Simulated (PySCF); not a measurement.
# B3LYP/STO-3G run of SnF2 (SMILES [F][Sn][F])

Aim: the energy change on altering one bond length of SnF2 at B3LYP/STO-3G, from 2 runs. The job is set up through a Python script.

The calculation is run with PySCF 2.14.0.

7 further runs of the same task are left out: 7 set aside as unsound or not needed.

## (1) The system as given

SnF2 has 3 atoms, charge 0, and is taken as a singlet. SMILES: `[F][Sn][F]`. The shape comes from GFN2-xTB, which is rough for such elements, and wasn't checked as a minimum.

Bond lengths: Sn1–F2 2.077 Å, Sn1–F3 2.076 Å. Angles: F2–Sn1–F3 102.6°.

## (2) A single-point energy at B3LYP/STO-3G

The input, input.xyz:

```xyz
3
F2Sn
Sn     0.005290    -0.007560    -0.865150
F      1.618310    -0.021230     0.443060
F     -1.623610     0.028790     0.422090
```

The input, input.py:

```python
# SnF2
from pyscf import gto, dft

system = gto.M(
    atom='input.xyz',
    max_memory=1860,
    basis='sto-3g',
    spin=0,
    verbose=3,
)

mf = dft.RKS(system)
mf.xc = 'b3lyp'
mf.conv_tol = 1e-10
mf.grids.level = 5
mf.kernel()
if not mf.converged:
    mf = mf.newton().run(mf.mo_coeff, mf.mo_occ)

etot = mf.e_tot
print('E = %.10f Eh' % etot)
```

Run with:

```sh
$ OMP_NUM_THREADS=1 python input.py
```

Output:

```text
converged SCF energy = -6162.05303442401
E = -6162.0530344240 Eh
```

Run time: 4.5 s. Hardware: 1 thread of Arm Neoverse V1, shared host; peak memory 0.27 GiB.

## (3) The distorted shape at the same level

The input, run.py:

```python
from pyscf import gto, dft

mol = gto.M(
    atom=[
    ('Sn', (-0.317347, -0.004826, -1.126819)),
    ('F', (1.618310, -0.021230, 0.443060)),
    ('F', (-1.946247, 0.031524, 0.160421)),
],
    verbose=3,
    max_memory=1860,
    basis='sto-3g',
    spin=0,
    charge=0,
)

mf = dft.RKS(mol, xc='b3lyp')
mf.grids.level = 5
mf.conv_tol = 1e-10
mf.kernel()
if not mf.converged:
    mf = mf.newton().run(mf.mo_coeff, mf.mo_occ)

energy = mf.e_tot
print('Final energy', energy)
```

Run with:

```sh
$ OMP_NUM_THREADS=1 python run.py
```

Output:

```text
converged SCF energy = -6161.98350949918
Final energy -6161.983509499181
```

Wall time 5.7 s (1 thread of Arm Neoverse V1, shared host); peak memory 0.27 GiB.

## (4) Outcome

Level: B3LYP/STO-3G.

| quantity | value |
| --- | --- |
| first shape: total energy | -6162.05303 Eh |
| first shape: dipole moment | 0.31 D |
| first shape: HOMO energy | -2.85 eV |
| first shape: LUMO energy | 1.02 eV |
| first shape: HOMO–LUMO gap | 3.86 eV |
| distorted shape: total energy | -6161.98351 Eh |
| distorted shape: dipole moment | 1.36 D |
| distorted shape: HOMO energy | -2.50 eV |
| distorted shape: LUMO energy | 0.53 eV |
| distorted shape: HOMO–LUMO gap | 3.04 eV |
| energy change with the Sn1–F2 bond stretched from 2.077 to 2.492 Å | 1.892 eV |

With the Sn1–F2 bond stretched from 2.077 to 2.492 Å the energy rises by 1.89 eV (44 kcal/mol). The first shape isn't relaxed at this level, so the change isn't measured from a minimum. The minimal basis adds a large error of its own. Relativity is left out (first shape) although the molecule holds a heavy atom. Relativity is left out (distorted shape) although the molecule holds a heavy atom.
